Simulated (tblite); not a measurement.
# C5H12OSSi2: the cost of one run

The runs use tblite 0.8.0 and PySCF 2.14.0, with density-fitted response routines of our own; the level of theory stands in each step. All values are computed, except where a source is named. Atoms are numbered from 0 throughout.

**1. The starting structure**

21 atoms, charge 0, multiplicity 1; geometry from: force field or distance geometry start.

Bonds of the start (Å): C0–C1 1.53, C1–C2 1.52, C1–S3 1.83, S3–Si4 2.14, Si4–O5 1.67, Si4–C6 1.86, C6–C7 1.21, C7–Si8 1.87, C0–H9 1.10, C0–H10 1.11, C0–H11 1.09, C1–H12 1.11, C2–H13 1.09, C2–H14 1.10, C2–H15 1.10, Si4–H16 1.48, O5–H17 0.97, Si8–H18 1.48, Si8–H19 1.49, Si8–H20 1.49.

**2. Optimising the geometry with GFN2-xTB**

Job settings and geometry (Å):

```
{"job": {"kind": "relax", "xc": "GFN2-xTB", "basis": "xTB"}, "charge": 0, "multiplicity": 1}
C     -2.474100    -1.289300     0.502100
C     -1.653800    -0.012700     0.329000
C     -2.415100     1.195000     0.843000
S     -1.231400     0.181800    -1.437700
Si     0.557200     1.352100    -1.428600
O      0.874500     1.645000    -3.036900
C      1.895800     0.353900    -0.609100
C      2.756400    -0.302000    -0.069900
Si     4.083700    -1.338700     0.746500
H     -2.739800    -1.442700     1.562300
H     -3.427000    -1.235900    -0.057700
H     -1.934800    -2.175300     0.169900
H     -0.736900    -0.132500     0.936400
H     -1.827700     2.115700     0.763900
H     -2.693800     1.079300     1.896900
H     -3.358800     1.347100     0.294000
H      0.304900     2.631400    -0.725400
H      0.675400     0.893400    -3.618100
H      4.606400    -2.348100    -0.194400
H      5.207000    -0.470400     1.196700
H      3.523000    -2.030400     1.936700
```

On the command line:

```bash
$ OMP_NUM_THREADS=1 python probes_run.py task.json out
```

One launch serves the whole session: the jobs run in the order shown.

**Question.** How long does this first job take on 1 thread of Arm Neoverse N1, shared host, and how much memory does it need?

About 2 s, with a peak of 0.18 GiB.
